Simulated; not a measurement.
# Pb3W: one candidate structure

Aim: relax Pb3W from this start, ReO3 type (Pm-3m, No. 221), and see where it ends.

Program: an electronic-structure code. Level of theory: DFT PBE, scalar-relativistic, plane waves, PAW. These are calculated values, not measurements.

**1. The starting structure**

Symmetry: Pm-3m, No. 221, cubic system. Conventional cell: a = 5.157 Å, b = 5.157 Å, c = 5.157 Å, α = 90.00°, β = 90.00°, γ = 90.00°. Pb (site symmetry 4/mmm) has 2 W at 2.58 Å as nearest neighbours. Around W (site symmetry m-3m) lie 6 Pb at 2.58 Å.

Coordinates:

```
CELL_PARAMETERS angstrom
5.15680 0.00000 0.00000
0.00000 5.15680 0.00000
0.00000 0.00000 5.15680
ATOMIC_POSITIONS crystal
Pb 0.50000 0.00000 0.00000
Pb 0.00000 0.50000 0.00000
Pb 0.00000 0.00000 0.50000
W 0.00000 0.00000 0.00000
```

**2. Quick check of gap, pressure and forces**

Contents of input.yaml:

```yaml
crystal:
  lattice:
    - [5.1568023272, 0.0, 0.0]
    - [0.0, 5.1568023272, 0.0]
    - [0.0, 0.0, 5.1568023272]
  atoms:
    - { symbol: Pb, position: [0.5, 0.0, 0.0] }
    - { symbol: Pb, position: [0.0, 0.5, 0.0] }
    - { symbol: Pb, position: [0.0, 0.0, 0.5] }
    - { symbol: W, position: [0.0, 0.0, 0.0] }
basis:
  ecutwfc: 420
kpoints:
  mp_grid: { grid: [4, 4, 4] }
hamiltonian:
  xc: pbe
scf:
  occupations: { method: gaussian, width: 0.1 }
  lower_state_search: "off"
output:
  forces: true
  stress: true
  eigenvalues: true
```

The run is started by

```console
> dft run input.yaml --threads 1 --pin off --max-ram 2560MiB --backend cpu --events-out ev --progress --plain --runs-dir out
```

The log of the run (excerpt; [...] marks lines left out):

```text
Warning: RAYON_NUM_THREADS=1 ignored (pool sized by the plan → 1); use --threads N
[...]
Pseudopotentials: kind: paw
Pseudopotential: Pb, paw, valence charge 14, recommended cutoff 420 eV (normal), Pb.paw
Pseudopotential: W, paw, valence charge 14, recommended cutoff 420 eV (normal), W.paw
Functional definition: PBE
[...]
Crystal: 4 atoms, lattice volume = 137.133 Å³
Basis set: ecut = 420 eV, 2721 PW (Γ), exchange–correlation on 72×72×72 points (8 copies of the dense FFT grid, shifted against one another)
Bands: 34, of which v1, the nominal top of the filled ones, is band 28 counted from 1 (27 counted from 0)
Symmetry: 48 space group operations
Space group: Pm-3m (ITA 221), of the structure as read, at distance tolerance 5.2e-5 Å
k-points: 10 of 64
[...]
SCF iter   1: F=—  HF=-46100.565099 eV  |F-HF|=—  |Δ(HF+E_count)|=         —  Δρ=4.87e-3  dr2=5.32e-2  ethr=1.77e-3  ⟨swp⟩=8.2  Hψ=1546  notcnv=0
[...]
SCF iter   6: F=-46100.570292 eV  HF=-46100.570292 eV  |F-HF|=5.37e-8  |Δ(HF+E_count)|=   1.11e-7  Δρ=6.06e-6  dr2=8.82e-8  ethr=1.79e-10  ⟨swp⟩=10.2  Hψ=2017  notcnv=0
[...]
SCF converged after 6 iterations
Free energy (F): -46100.570292 eV
[...]
E sigma→0 (E₀):  -46100.564715 eV
Entropy (-TS):   -0.011154 eV (-2.788 meV/atom)
Fermi energy:    9.085446 eV
[...]
--- Forces (eV/Å), atoms counted from 1 ---
  atom   1  Pb     0.00000000    -0.00000000     0.00000000
  atom   2  Pb     0.00000000    -0.00000000     0.00000000
  atom   3  Pb     0.00000000     0.00000000    -0.00000000
  atom   4  W     -0.00000000     0.00000000     0.00000000
[...]
--- Stress (GPa, compression-positive) ---
       11.678525      -0.000000      -0.000000
        0.000000      11.678525       0.000000
        0.000000       0.000000      11.678525
  P = ⅓ Tr σ = 11.6785 GPa (116.785 kbar)
--- Band table (eV; the first three rows and the last of 10) ---
[...]
```

It took 1.7 s on 1 thread of Intel Xeon 6975P-C (Granite Rapids), shared host; peak memory 0.42 GiB.

The probe gives pressure 11.7 GPa, largest force 0.00 eV/Å, gap on this mesh none (metal). With stress or forces this large, a rough relaxation on a coarse mesh goes ahead of the careful one.

**3. Coarse relaxation**

Edit input.yaml of step 2 so:

```diff
@@ -23 +23,6 @@
   eigenvalues: true
+relax:
+  adjacent_minimum: "off"
+  f_tol: 0.04
+  max_steps: 70
+  cell: { stress_tol: 0.4 }
```

The run is started by

```console
> dft run input.yaml --threads 1 --pin off --max-ram 2560MiB --backend cpu --events-out ev --progress --plain --runs-dir out
```

The log of the run:

```text
Warning: RAYON_NUM_THREADS=1 ignored (pool sized by the plan → 1); use --threads N
Engine: dft, x86_64-unknown-linux-gnu
[... 4 set-up lines as earlier in the session ...]
  parameter kappa = 0.804
  parameter beta = 0.06672455060314922
  exchange = pbe_x(kappa = kappa, mu = beta*pi^2/3)
  correlation = pbe_c(beta = beta)
Crystal: 4 atoms, lattice volume = 137.133 Å³
Basis set: ecut = 420 eV, 2721 PW (Γ), exchange–correlation on 72×72×72 points (8 copies of the dense FFT grid, shifted against one another)
Bands: 34, of which v1, the nominal top of the filled ones, is band 28 counted from 1 (27 counted from 0)
[... 2 set-up lines as earlier in the session ...]
k-points: 10 of 64
Non-local potential: Pb, projectors of the file, l = 0: 2, l = 1: 2, l = 2: 2, l = 3: 2
Non-local potential: W, projectors of the file, l = 0: 3, l = 1: 2, l = 2: 2, l = 3: 1
PAW form: soft (Blöchl's): semilocal exchange-correlation on the pseudo side does not see the compensation charge
PAW one-centre angular grid: Pb, 590 points (default); XC on 64 Gauss nodes
PAW one-centre angular grid: W, 590 points (default); XC on 64 Gauss nodes
Initial density: superposition of atomic densities (neutral atoms: chi_scale 0, normalization atom), corrected by the library's trained network
Initial wavefunctions: pseudopotential atomic-orbital guess
Functional: x = pbe(κ = 0.804, μ = 0.2195149727645171), c = pbe(β = 0.06672455060314922)
SCF iter   1: F=—  HF=-46100.565099 eV  |F-HF|=—  |Δ(HF+E_count)|=         —  Δρ=4.87e-3  dr2=5.32e-2  ethr=1.77e-3  ⟨swp⟩=8.2  Hψ=1546  notcnv=0
preconditioner: auto → LDOS  [insulator: Δε(μ)=0.284 eV  Ē_g=14.580 eV  σ=0.100 eV  W_gap=0.61  n_scr=26 (ndim 8)  ℏωp=22.0 eV  f_vac=0.160  D(μ)=2.08/eV (n_scr^D=6)  ε∞_Penn≈3.3  β→1.0]
SCF iter   2: F=—  HF=-46100.578178 eV  |F-HF|=—  |Δ(HF+E_count)|=   1.31e-2  Δρ=3.39e-3  dr2=5.36e-2  ethr=9.50e-5  ⟨swp⟩=2.1  Hψ=554  notcnv=0  defer=10
SCF iter   3: F=—  HF=-46100.569935 eV  |F-HF|=—  |Δ(HF+E_count)|=   8.24e-3  Δρ=4.90e-4  dr2=6.60e-4  ethr=9.50e-5  ⟨swp⟩=2.0  Hψ=399  notcnv=0  defer=10
SCF iter   4: F=—  HF=-46100.570322 eV  |F-HF|=—  |Δ(HF+E_count)|=   3.87e-4  Δρ=1.36e-4  dr2=4.12e-5  ethr=1.18e-6  ⟨swp⟩=2.1  Hψ=419  notcnv=0  defer=10
SCF iter   5: F=—  HF=-46100.570292 eV  |F-HF|=—  |Δ(HF+E_count)|=   3.03e-5  Δρ=3.01e-5  dr2=1.70e-6  ethr=7.35e-8  ⟨swp⟩=2.1  Hψ=604  notcnv=0  defer=9
SCF iter   6: F=-46100.570292 eV  HF=-46100.570292 eV  |F-HF|=5.38e-8  |Δ(HF+E_count)|=   1.10e-7  Δρ=6.06e-6  dr2=8.82e-8  ethr=1.79e-10  ⟨swp⟩=10.2  Hψ=2037  notcnv=0
SCF 1 converged in 6 iterations: F = -46100.570292 eV  dr2 = 8.82e-8
relax step   1: F+E_penalty+E_count = -46100.57029163 eV  Δ(F+E_penalty+E_count) = +0.000e0 eV  max|allowed force component| = 2.470e-28 eV/Å  Δτ_max = 0.0000 Å  P = +11.679 GPa  Ω = 137.133 Å³  (6 SCF iters, dr2 threshold 1.00e-7 eV, accepted)
Crystal: 4 atoms, lattice volume = 158.182 Å³
Basis set: ecut = 420 eV, 3071 PW (Γ), exchange–correlation on 72×72×72 points (8 copies of the dense FFT grid, shifted against one another)
Initial density: handed on by an earlier stage of this run
Initial wavefunctions: those handed on with the density
SCF iter   1: F=—  HF=-46101.656014 eV  |F-HF|=—  |Δ(HF+E_count)|=         —  Δρ=2.49e-2  dr2=3.72e0  ethr=3.10e-3  ⟨swp⟩=8.6  Hψ=1697  notcnv=0
preconditioner: auto → LDOS  [metal: Δε(μ)=0.073 eV  Ē_g=14.268 eV  σ=0.100 eV  W_gap=0.39  n_scr=26 (ndim 8)  ℏωp=20.5 eV  f_vac=0.225  D(μ)=4.38/eV (n_scr^D=26)  β→1.0]
SCF iter   2: F=—  HF=-46101.334085 eV  |F-HF|=—  |Δ(HF+E_count)|=   3.22e-1  Δρ=1.00e-2  dr2=3.75e-1  ethr=3.10e-3  ⟨swp⟩=2.7  Hψ=540  notcnv=0  defer=9
SCF iter   3: F=—  HF=-46101.302977 eV  |F-HF|=—  |Δ(HF+E_count)|=   3.11e-2  Δρ=1.04e-3  dr2=1.29e-3  ethr=6.70e-4  ⟨swp⟩=2.0  Hψ=431  notcnv=0  defer=11
SCF iter   4: F=—  HF=-46101.303179 eV  |F-HF|=—  |Δ(HF+E_count)|=   2.02e-4  Δρ=3.05e-4  dr2=1.72e-4  ethr=2.31e-6  ⟨swp⟩=2.0  Hψ=652  notcnv=0  defer=10
SCF iter   5: F=—  HF=-46101.303120 eV  |F-HF|=—  |Δ(HF+E_count)|=   5.94e-5  Δρ=6.84e-5  dr2=2.34e-5  ethr=3.06e-7  ⟨swp⟩=2.0  Hψ=615  notcnv=0  defer=10
SCF iter   6: F=-46101.303121 eV  HF=-46101.303121 eV  |F-HF|=3.29e-8  |Δ(HF+E_count)|=   1.27e-6  Δρ=6.71e-6  dr2=9.14e-8  ethr=7.14e-10  ⟨swp⟩=9.5  Hψ=1714  notcnv=0
SCF 2 converged in 6 iterations: F = -46101.303121 eV  dr2 = 9.14e-8
relax step   2: F+E_penalty+E_count = -46101.30312087 eV  Δ(F+E_penalty+E_count) = -7.328e-1 eV  max|allowed force component| = 8.368e-29 eV/Å  Δτ_max = 0.0000 Å  P = +0.857 GPa  Ω = 158.182 Å³  energy of the carried Pulay correction = -2.764e-3 eV  (6 SCF iters, dr2 threshold 4.00e-7 eV, accepted)
Crystal: 4 atoms, lattice volume = 160.127 Å³
Basis set: ecut = 420 eV, 3119 PW (Γ), exchange–correlation on 72×72×72 points (8 copies of the dense FFT grid, shifted against one another)
iter 1 solved again at ethr=1.80e-5 eV; its pass at ethr=3.10e-3 eV (dr2=1.01e-2 eV) is discarded
SCF iter   1: F=—  HF=-46101.310728 eV  |F-HF|=—  |Δ(HF+E_count)|=         —  Δρ=1.29e-3  dr2=1.03e-2  ethr=1.80e-5  ⟨swp⟩=1.9  Hψ=1700  notcnv=0
preconditioner: auto → LDOS  [insulator: Δε(μ)=0.279 eV  Ē_g=14.104 eV  σ=0.100 eV  W_gap=0.79  n_scr=26 (ndim 8)  ℏωp=20.3 eV  f_vac=0.210  D(μ)=2.13/eV (n_scr^D=6)  ε∞_Penn≈3.1  β→1.0]
SCF iter   2: F=—  HF=-46101.311778 eV  |F-HF|=—  |Δ(HF+E_count)|=   1.05e-3  Δρ=1.75e-3  dr2=1.82e-2  ethr=1.80e-5  ⟨swp⟩=2.0  Hψ=430  notcnv=0
SCF iter   3: F=—  HF=-46101.309459 eV  |F-HF|=—  |Δ(HF+E_count)|=   2.32e-3  Δρ=4.09e-4  dr2=9.68e-4  ethr=1.80e-5  ⟨swp⟩=2.0  Hψ=395  notcnv=0
SCF iter   4: F=—  HF=-46101.309317 eV  |F-HF|=—  |Δ(HF+E_count)|=   1.42e-4  Δρ=3.24e-5  dr2=2.41e-6  ethr=1.73e-6  ⟨swp⟩=2.0  Hψ=397  notcnv=0
SCF iter   5: F=—  HF=-46101.309307 eV  |F-HF|=—  |Δ(HF+E_count)|=   9.98e-6  Δρ=7.41e-6  dr2=1.29e-7  ethr=7.14e-10  ⟨swp⟩=7.8  Hψ=1624  notcnv=0
SCF iter   6: F=-46101.309307 eV  HF=-46101.309307 eV  |F-HF|=1.69e-9  |Δ(HF+E_count)|=   1.27e-8  Δρ=1.08e-6  dr2=3.84e-9  ethr=2.30e-10  ⟨swp⟩=2.6  Hψ=1289  notcnv=0
SCF 3 converged in 6 iterations: F = -46101.309307 eV  dr2 = 3.84e-9
relax step   3: F+E_penalty+E_count = -46101.30930696 eV  Δ(F+E_penalty+E_count) = -6.186e-3 eV  max|allowed force component| = 3.184e-30 eV/Å  Δτ_max = 0.0000 Å  P = +0.207 GPa  Ω = 160.127 Å³  energy of the carried Pulay correction = -2.989e-3 eV  (6 SCF iters, dr2 threshold 4.00e-7 eV, accepted)
Basis set: ecut = 420 eV, 3119 PW (Γ), exchange–correlation on 80×80×80 points (8 copies of the dense FFT grid, shifted against one another)
Initial wavefunctions: pseudopotential atomic-orbital guess (no wavefunctions were taken with the density)
iter 1 solved again at ethr=3.82e-7 eV; its pass at ethr=3.10e-3 eV (dr2=2.14e-4 eV) is discarded
SCF iter   1: F=—  HF=-46101.310945 eV  |F-HF|=—  |Δ(HF+E_count)|=         —  Δρ=2.15e-4  dr2=9.79e-6  ethr=3.82e-7  ⟨swp⟩=3.7  Hψ=2448  notcnv=0
preconditioner: auto → LDOS  [insulator: Δε(μ)=0.320 eV  Ē_g=14.096 eV  σ=0.100 eV  W_gap=0.81  n_scr=26 (ndim 8)  ℏωp=20.3 eV  f_vac=0.207  D(μ)=2.20/eV (n_scr^D=6)  ε∞_Penn≈3.1  β→1.0]
SCF iter   2: F=—  HF=-46101.311797 eV  |F-HF|=—  |Δ(HF+E_count)|=   8.52e-4  Δρ=4.07e-5  dr2=1.81e-6  ethr=1.75e-8  ⟨swp⟩=2.0  Hψ=622  notcnv=0
SCF iter   3: F=—  HF=-46101.311793 eV  |F-HF|=—  |Δ(HF+E_count)|=   4.42e-6  Δρ=9.87e-6  dr2=1.24e-7  ethr=3.23e-9  ⟨swp⟩=2.0  Hψ=575  notcnv=0
SCF iter   4: F=—  HF=-46101.311793 eV  |F-HF|=—  |Δ(HF+E_count)|=   3.51e-7  Δρ=1.30e-6  dr2=2.77e-9  ethr=2.21e-10  ⟨swp⟩=2.0  Hψ=580  notcnv=0
SCF iter   5: F=-46101.311793 eV  HF=-46101.311793 eV  |F-HF|=1.07e-9  |Δ(HF+E_count)|=   1.18e-8  Δρ=5.79e-7  dr2=1.55e-9  ethr=4.57e-12  ⟨swp⟩=6.3  Hψ=1361  notcnv=0
SCF 4 converged in 5 iterations: F = -46101.311793 eV  dr2 = 1.55e-9
relax step   4: F+E_penalty+E_count = -46101.31179303 eV  Δ(F+E_penalty+E_count) = -2.486e-3 eV  max|allowed force component| = 3.299e-30 eV/Å  Δτ_max = 0.0000 Å  P = +0.200 GPa  Ω = 160.127 Å³  stress off target by 2.00e-1 GPa  SCF on the basis re-selected at this cell (its energy is not comparable with the rows above)  (5 SCF iters)
basis re-selected at this cell: Δ(F+E_penalty+E_count) = -2.486e-3 eV, ΔP = -0.007 GPa vs the last step (what re-selecting the basis moved, of the pressure what is left beyond the Pulay correction that the steps carried, after the strain that the cell walked since its last selection, with what the two solves' SCF thresholds leave and, on support functions, any second-order correction that the steps lacked; it is no measure of the basis error at this ecutwfc). The dense FFT grid was sized anew with the basis: this SCF ran on 40×40×40 points, the steps before it on 36×36×36, so part of this shift can come from that change (see relax.cell in the input reference). This SCF's stress stands 2.00e-1 GPa from its target on what of the cell is left free (relax.cell.stress_tol is 4.00e-1 GPa) and its largest allowed force component is 3.30e-30 eV/Å (relax.f_tol is 4.00e-2 eV/Å): within both
SCF converged after 5 iterations
Free energy (F): -46101.311793 eV
Harris-Foulkes:  -46101.311793 eV  (|F-HF|=1.07e-9)
Internal energy: -46101.300788 eV  (E = F + TS)
E sigma→0 (E₀):  -46101.306290 eV
Entropy (-TS):   -0.011005 eV (-2.751 meV/atom)
Fermi energy:    7.164790 eV
--- Per-component energies (eV) ---
  E_band       = -552.407122
  E_kinetic    = 1318.800976
  E_local      = -6356.299161  (includes V_loc(G=0)·N_el)
  E_nonlocal   = 1052.263447
  E_hartree    = 2603.138284
  E_xc         = -923.979930
  E_vxc        = -629.776715  (∫ρ·V_xc dr)
  E_paw        = -39788.045971  (= ΣΔE_a)
  E_vpaw       = -1143.674462  (= ΣTr[D̂ρ^β])
  E_aug_tail   = 0.000088  (compensation charges beyond the density's cutoff)
  E_ewald      = -4007.178520
  E_smearing   = -0.011005  (= −TS)
  E_closure    = -0.000000  (closes the sum)
  Σ components = -46101.311793   (vs F -46101.311793, Δ=0.00e0)
--- Forces (eV/Å), atoms counted from 1 ---
  atom   1  Pb    -0.00000000    -0.00000000     0.00000000
  atom   2  Pb     0.00000000    -0.00000000     0.00000000
  atom   3  Pb    -0.00000000     0.00000000     0.00000000
  atom   4  W      0.00000000     0.00000000    -0.00000000
  max |Σ_I F_I| component: 4.34e-30 eV/Å
--- Stress (GPa, compression-positive) ---
        0.199520      -0.000000      -0.000000
       -0.000000       0.199520      -0.000000
       -0.000000      -0.000000       0.199520
  P = ⅓ Tr σ = 0.1995 GPa (1.995 kbar)
--- Band table (eV; the first three rows and the last of 10) ---
  k-point 0: bands = ["-66.3458", "-30.6500", "-30.6500", "-30.6500", "-9.8524", "-9.8249", "-9.8249", "-9.7988", "-9.7988", "-9.7988", "-9.7766", "-9.7766", "-9.7393", "-9.7393", "-9.7393", "-9.7298", "-9.5485", "-9.5485", "-9.5485", "-3.0481", "-0.7194", "-0.7194", "5.1927", "5.1927", "5.1927", "7.0984", "7.0984", "7.0984", "8.9212", "8.9212", "8.9212", "9.5003", "9.5003", "9.5278"]
  k-point 1: bands = ["-66.3458", "-30.6546", "-30.6501", "-30.6501", "-9.8348", "-9.8224", "-9.8124", "-9.7925", "-9.7914", "-9.7914", "-9.7766", "-9.7456", "-9.7411", "-9.7376", "-9.7152", "-9.7152", "-9.5765", "-9.5765", "-9.5485", "-2.8070", "-0.9091", "-0.7014", "4.7262", "5.3531", "5.3531", "6.5676", "6.5676", "7.1011", "7.9061", "8.3351", "9.4158", "9.4158", "9.5709", "9.9773"]
  k-point 2: bands = ["-66.3457", "-30.6591", "-30.6502", "-30.6502", "-9.8287", "-9.8197", "-9.7920", "-9.7871", "-9.7871", "-9.7837", "-9.7784", "-9.7584", "-9.7544", "-9.6868", "-9.6514", "-9.6514", "-9.6410", "-9.6410", "-9.5485", "-2.4636", "-1.2050", "-0.6831", "4.3431", "5.7557", "5.7557", "5.9080", "5.9080", "6.9763", "7.1038", "7.9263", "9.5878", "9.9947", "9.9947", "10.0061"]
  k-point 9: bands = ["-66.3455", "-30.6595", "-30.6595", "-30.6595", "-9.8228", "-9.8061", "-9.8061", "-9.8061", "-9.7656", "-9.7656", "-9.7023", "-9.7023", "-9.7023", "-9.6476", "-9.6476", "-9.6476", "-9.6023", "-9.6023", "-9.6023", "-0.9408", "-0.9408", "-0.9408", "2.1630", "4.2782", "4.2782", "4.2782", "5.0334", "5.0334", "8.9068", "8.9068", "8.9068", "10.0785", "11.5006", "11.5006"]
--- Relaxed structure (3 steps of the walk, 3 accepted, 1 SCFs on fresh bases) ---
  F+E_penalty+E_count = -46101.31179303 eV   max|allowed force component| = 3.299e-30 eV/Å   (the final SCF, on the basis selected at the relaxed cell)
  cell:  # Å, volume = 160.1265 Å³
    - [5.430266032456419, -1.9274345771562884e-33, 2.0543252740130515e-33]
    - [-2.1842252364079193e-33, 5.430266032456419, 5.135813185032629e-34]
    - [2.0543252740130515e-33, 5.135813185032629e-34, 5.430266032456419]
  atoms:
    - { symbol: Pb, position: [0.5, 7.562842028699714e-34, -8.714385876684665e-35] }
    - { symbol: Pb, position: [-1.823796472764612e-33, 0.5, -3.7347368042992514e-35] }
    - { symbol: Pb, position: [-1.8486947181264026e-33, -5.290877139420401e-35, 0.5] }
    - { symbol: W, position: [3.330140317164551e-33, 1.4627719150149566e-34, 1.618385948528317e-34] }
```

Run time: 7.3 s. Hardware: 1 thread of Intel Xeon 6975P-C (Granite Rapids), shared host; peak memory 0.46 GiB.

Step by step:

| step | E - E(step 1) (eV/cell) | largest force component (eV/Å) | pressure (GPa) | volume (Å³) |
| --- | --- | --- | --- | --- |
| 1 | 0.0000 | 0.0000 | 11.68 | 137.13 |
| 2 | -0.7328 | 0.0000 | 0.86 | 158.18 |
| 3 | -0.7390 | 0.0000 | 0.21 | 160.13 |
| 4 | -0.7415 | 0.0000 | 0.20 | 160.13 |

Step 1 is the start. Step 4 repeats the geometry before it on a plane-wave basis chosen anew for that cell, so its energy need not be comparable with the rows above.

|  | before | after | change |
| --- | --- | --- | --- |
| a (Å) | 5.157 | 5.430 | +5.3 % |
| b (Å) | 5.157 | 5.430 | +5.3 % |
| c (Å) | 5.157 | 5.430 | +5.3 % |
| volume (Å³/atom) | 34.28 | 40.03 | +16.8 % |
| shortest distance (Å) | 2.578 | 2.715 | +5.3 % |
| space group (0.01 Å) | Pm-3m | Pm-3m | same |

Forces and stress were held to the start's 48 operations: a distortion of lower symmetry was not tested.

**4. The relaxation**

Contents of input.yaml:

```yaml
crystal:
  lattice:
    - [5.4302660325, 0.0, 0.0]
    - [0.0, 5.4302660325, 0.0]
    - [0.0, 0.0, 5.4302660325]
  atoms:
    - { symbol: Pb, position: [0.5, 0.0, 0.0] }
    - { symbol: Pb, position: [0.0, 0.5, 0.0] }
    - { symbol: Pb, position: [0.0, 0.0, 0.5] }
    - { symbol: W, position: [0.0, 0.0, 0.0] }
basis:
  ecutwfc: 420
kpoints:
  mp_grid: { grid: [8, 8, 8] }
hamiltonian:
  xc: pbe
scf:
  occupations: { method: gaussian, width: 0.1 }
output:
  forces: true
  stress: true
  eigenvalues: true
relax:
  adjacent_minimum: "off"
  f_tol: 0.01
  max_steps: 80
  cell: { stress_tol: 0.05 }
```

The run is started by

```console
> dft run input.yaml --threads 1 --pin off --max-ram 2560MiB --backend cpu --events-out ev --progress --plain --runs-dir out
```

The log of the run (excerpt; [...] marks lines left out):

```text
Warning: RAYON_NUM_THREADS=1 ignored (pool sized by the plan → 1); use --threads N
[...]
[... 4 set-up lines as earlier in the session ...]
[...]
Crystal: 4 atoms, lattice volume = 160.127 Å³
Basis set: ecut = 420 eV, 3119 PW (Γ), exchange–correlation on 80×80×80 points (8 copies of the dense FFT grid, shifted against one another)
Bands: 34, of which v1, the nominal top of the filled ones, is band 28 counted from 1 (27 counted from 0)
[... 1 set-up line as earlier in the session ...]
Space group: Pm-3m (ITA 221), of the structure as read, at distance tolerance 5.4e-5 Å
k-points: 35 of 512
[...]
SCF iter   1: F=—  HF=-46101.357698 eV  |F-HF|=—  |Δ(HF+E_count)|=         —  Δρ=4.20e-3  dr2=5.50e-2  ethr=1.77e-3  ⟨swp⟩=7.6  Hψ=5175  notcnv=0
[...]
       -0.001304       0.000000       0.000000
        0.000000      -0.001304      -0.000000
        0.000000      -0.000000      -0.001304
  P = ⅓ Tr σ = -0.0013 GPa (-0.013 kbar)
--- Band table (eV; the first three rows and the last of 35) ---
[...]
--- Relaxed structure (3 steps of the walk, 3 accepted, 1 SCFs on fresh bases) ---
  F+E_penalty+E_count = -46101.35950907 eV   max|allowed force component| = 6.515e-29 eV/Å   (the final SCF, on the basis selected at the relaxed cell)
  cell:  # Å, volume = 160.8143 Å³
    - [5.438029772484269, -2.0864241064195054e-34, -6.419766481290787e-35]
    - [4.81482486096809e-35, 5.438029772484269, 0.0]
    - [-3.2098832406453934e-35, 0.0, 5.438029772484269]
  atoms:
    - { symbol: Pb, position: [0.49999999999999994, -1.61301350254064e-47, -8.064399321525677e-48] }
    - { symbol: Pb, position: [4.354648677300136e-46, 0.49999999999999994, -7.257751107083624e-47] }
    - { symbol: Pb, position: [3.4944694696952774e-46, 4.83850073805575e-47, 0.49999999999999994] }
    - { symbol: W, position: [-1.1021029458904763e-45, 5.3761119311730544e-48, -4.0320839483797916e-47] }
```

Wall time 23 s (1 thread of Intel Xeon 6975P-C (Granite Rapids), shared host); peak memory 0.54 GiB.

The steps of the relaxation:

| step | energy from step 1 (eV/cell) | largest force component (eV/Å) | pressure (GPa) | volume (Å³) |
| --- | --- | --- | --- | --- |
| 1 | 0.0000 | 0.0000 | 0.22 | 160.13 |
| 2 | 0.0000 | 0.0000 | -0.19 | 161.41 |
| 3 | -0.0004 | 0.0000 | 0.00 | 160.81 |
| 4 | -0.0005 | 0.0000 | 0.00 | 160.81 |

Step 1 is the start. Step 4 repeats the geometry before it on a plane-wave basis chosen anew for that cell, so its energy need not be comparable with the rows above.

|  | before | after | change |
| --- | --- | --- | --- |
| a (Å) | 5.430 | 5.438 | +0.1 % |
| b (Å) | 5.430 | 5.438 | +0.1 % |
| c (Å) | 5.430 | 5.438 | +0.1 % |
| volume (Å³/atom) | 40.03 | 40.20 | +0.4 % |
| shortest distance (Å) | 2.715 | 2.719 | +0.1 % |
| space group (0.01 Å) | Pm-3m | Pm-3m | same |

The run keeps the 48 symmetry operations of the start, so it could not have lowered the symmetry.

**5. The same system, input altered**

Contents of input.yaml:

```yaml
crystal:
  lattice:
    - [5.4380297725, 0.0, 0.0]
    - [0.0, 5.4380297725, 0.0]
    - [0.0, 0.0, 5.4380297725]
  atoms:
    - { symbol: Pb, position: [0.5, 0.0, 0.0], spin: 2.0 }
    - { symbol: Pb, position: [0.0, 0.5, 0.0] }
    - { symbol: Pb, position: [0.0, 0.0, 0.5] }
    - { symbol: W, position: [0.0, 0.0, 0.0] }
basis:
  ecutwfc: 420
kpoints:
  mp_grid: { grid: [8, 8, 8] }
hamiltonian:
  xc: pbe
scf:
  occupations: { method: gaussian, width: 0.1 }
  max_iter: 75
output:
  forces: true
  eigenvalues: true
  stress: true
```

The run is started by

```console
> dft run input.yaml --threads 1 --pin off --max-ram 2560MiB --backend cpu --events-out ev --progress --plain --runs-dir out
```

The log of the run:

```text
Error: inconsistent input (magnetization.spin_polarized): false but per-atom `spin:`, `per_species`, `initial_magnetization`, `magnetic_field`, or `spin_locking` is set
```

It took 0.02 s on 1 thread of Intel Xeon 6975P-C (Granite Rapids), shared host; peak memory 0.039 GiB.

**6. Why it ended so**

The program refused the input before any cycle. Its message: «inconsistent input (magnetization.spin_polarized): false but per-atom `spin:`, `per_species`, `initial_magnetization`, `magnetic_field`, or `spin_locking` is set»

Starting moments are given, but spin polarisation is off.

Fix: make the spin settings agree.

(Continued in part 2 of 2.)
